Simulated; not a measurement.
# Ta2NbO3: one candidate of a structure search

Aim: relax a trial structure of Ta2NbO3 and see where it ends.

Computed with an electronic-structure code (DFT PBE, scalar-relativistic, plane waves, PAW, unless a step's input says otherwise).

1 further run of the same task is left out (it didn't finish).

## Step 1: The structure to begin with

Symmetry: P6/mmm, No. 191, hexagonal system. The conventional cell has a = 5.163 Å, b = 5.163 Å, c = 3.063 Å, α = 90.00°, β = 90.00°, γ = 120.00°. Around Ta (site symmetry -6m2) lie 6 O at 2.14 Å. Nb (site symmetry 6/mmm) has 6 Ta at 2.98 Å and 12 O at 3.00 Å and 2 Nb at 3.06 Å as nearest neighbours. Around O (site symmetry mmm) lie 4 Ta at 2.14 Å and 4 Nb at 3.00 Å.

Structure file:

```cif
data_structure
_symmetry_space_group_name_H-M 'P6/mmm'
_symmetry_Int_Tables_number 191
_cell_length_a 5.1632
_cell_length_b 5.1632
_cell_length_c 3.0633
_cell_angle_alpha 90.000
_cell_angle_beta 90.000
_cell_angle_gamma 120.000
_cell_volume 70.72
loop_
_atom_site_label
_atom_site_type_symbol
_atom_site_symmetry_multiplicity
_atom_site_Wyckoff_symbol
_atom_site_fract_x
_atom_site_fract_y
_atom_site_fract_z
_atom_site_occupancy
Ta1 Ta 2 c 0.33333 0.66667 0.00000 1
Nb1 Nb 1 a 0.00000 0.00000 0.00000 1
O1 O 3 g 0.50000 0.00000 0.50000 1
```

Recipe of the guess: species swapped into a database cell of DyCo3B2 (P6/mmm, No. 191), with Nb on the Dy sites, O on the Co sites and Ta on the B sites. Its size is a rough estimate.

## Step 2: The guess as it stands, on a coarse mesh

Input file input.yaml:

```yaml
crystal:
  lattice:
    - [5.16321032, 0.0, 0.0]
    - [-2.58160516, 4.4714713, 0.0]
    - [0.0, 0.0, 3.06326699]
  atoms:
    - { symbol: Ta, position: [0.33333333, 0.66666667, 0.0] }
    - { symbol: Ta, position: [0.66666667, 0.33333333, 0.0] }
    - { symbol: Nb, position: [0.0, 0.0, 0.0] }
    - { symbol: O, position: [0.5, 0.0, 0.5] }
    - { symbol: O, position: [0.5, 0.5, 0.5] }
    - { symbol: O, position: [0.0, 0.5, 0.5] }
basis:
  ecutwfc: 420
kpoints:
  mp_grid: { grid: [6, 6, 6] }
hamiltonian:
  xc: pbe
scf:
  occupations: { method: gaussian, width: 0.1 }
  lower_state_search: "off"
output:
  forces: true
  stress: true
  eigenvalues: true
```

Started as:

```
> dft run input.yaml --threads 1 --pin off --max-ram 2560MiB --backend cpu --events-out ev --progress --plain --runs-dir out
```

Output, shortened:

```text
[...]
SCF converged after 7 iterations
Free energy (F): -26117.567400 eV
[...]
E sigma→0 (E₀):  -26117.554662 eV
Entropy (-TS):   -0.025476 eV (-4.246 meV/atom)
Fermi energy:    18.528433 eV
[...]
--- Forces (eV/Å), atoms counted from 1 ---
  atom   1  Ta    -0.00000000    -0.00000000    -0.00000000
  atom   2  Ta     0.00000000     0.00000000     0.00000000
  atom   3  Nb    -0.00000000     0.00000000     0.00000000
  atom   4  O      0.00000000    -0.00000000    -0.00000000
  atom   5  O      0.00000000     0.00000000    -0.00000000
  atom   6  O      0.00000000     0.00000000     0.00000000
[...]
--- Stress (GPa, compression-positive) ---
        6.314485       0.000000       0.000000
       -0.000000       6.314485       0.000000
        0.000000       0.000000      23.469142
  P = ⅓ Tr σ = 12.0327 GPa (120.327 kbar)
--- Band table (eV; the first three rows and the last of 28) ---
[...]
```

It took 1.9 s on 1 thread of Intel Xeon 6975P-C (Granite Rapids), shared host; peak memory 0.4 GiB.

The probe gives pressure 12.0 GPa, largest force 0.00 eV/Å, gap on this mesh none (metal). A guess like this is first relaxed loosely on the coarse mesh.

## Step 3: Spin check on a coarse mesh

Changes to input.yaml since step 2:

```diff
@@ -6,4 +6,4 @@
   atoms:
-    - { symbol: Ta, position: [0.33333333, 0.66666667, 0.0] }
-    - { symbol: Ta, position: [0.66666667, 0.33333333, 0.0] }
+    - { symbol: Ta, position: [0.33333333, 0.66666667, 0.0], spin: 1.0 }
+    - { symbol: Ta, position: [0.66666667, 0.33333333, 0.0], spin: 1.0 }
     - { symbol: Nb, position: [0.0, 0.0, 0.0] }
@@ -25 +25,4 @@
   eigenvalues: true
+  populations: true
+magnetization:
+  spin_polarized: true
```

Started as:

```
> dft run input.yaml --threads 1 --pin off --max-ram 2560MiB --backend cpu --events-out ev --progress --plain --runs-dir out
```

Output, shortened:

```text
[...]
SCF converged after 18 iterations
Magnetization: 0.0000 μB (28.5000 up, 28.5000 down)
Absolute magnetization: 0.0000 μB (∫|ρ↑−ρ↓|, with the PAW one-centre terms)
Spin contamination: 0.0000 ħ² per cell (⟨S²⟩ above its minimum at these occupations)
[...]
        0.000000       0.000000      23.468728
  P = ⅓ Tr σ = 12.0326 GPa (120.326 kbar)
--- Band table (eV; the first three rows and the last of 56) ---
[...]
--- Löwdin populations: 6 sites ---
  site symbol       q [e]    m [muB]
     0     Ta     11.9933    -0.0000
     1     Ta     11.9933    -0.0000
     2     Nb     12.9194     0.0000
     3      O      6.6119     0.0000
     4      O      6.6119     0.0000
     5      O      6.6119     0.0000
  spilling = 0.004532 (of n_electrons = 57.000000)
```

Wall time 8.5 s (1 thread of Intel Xeon 6975P-C (Granite Rapids), shared host); peak memory 0.45 GiB.

Per atom:

| atom | Löwdin electrons |
| --- | --- |
| Ta1 | 11.99 |
| Ta2 | 11.99 |
| Nb3 | 12.92 |
| O4 | 6.61 |
| O5 | 6.61 |
| O6 | 6.61 |

The Löwdin counts miss 0.26 of the 57 electrons, which the atomic orbitals do not span, so they are no charges.

The same cell is solved with trial moments on Ta. The largest site moment that stays is 0.00 μB and the cell's total 0.00 μB. The workflow keeps spin only above 0.25 μB on a site, so the next run goes without spin.

[end of part 1 of 3]
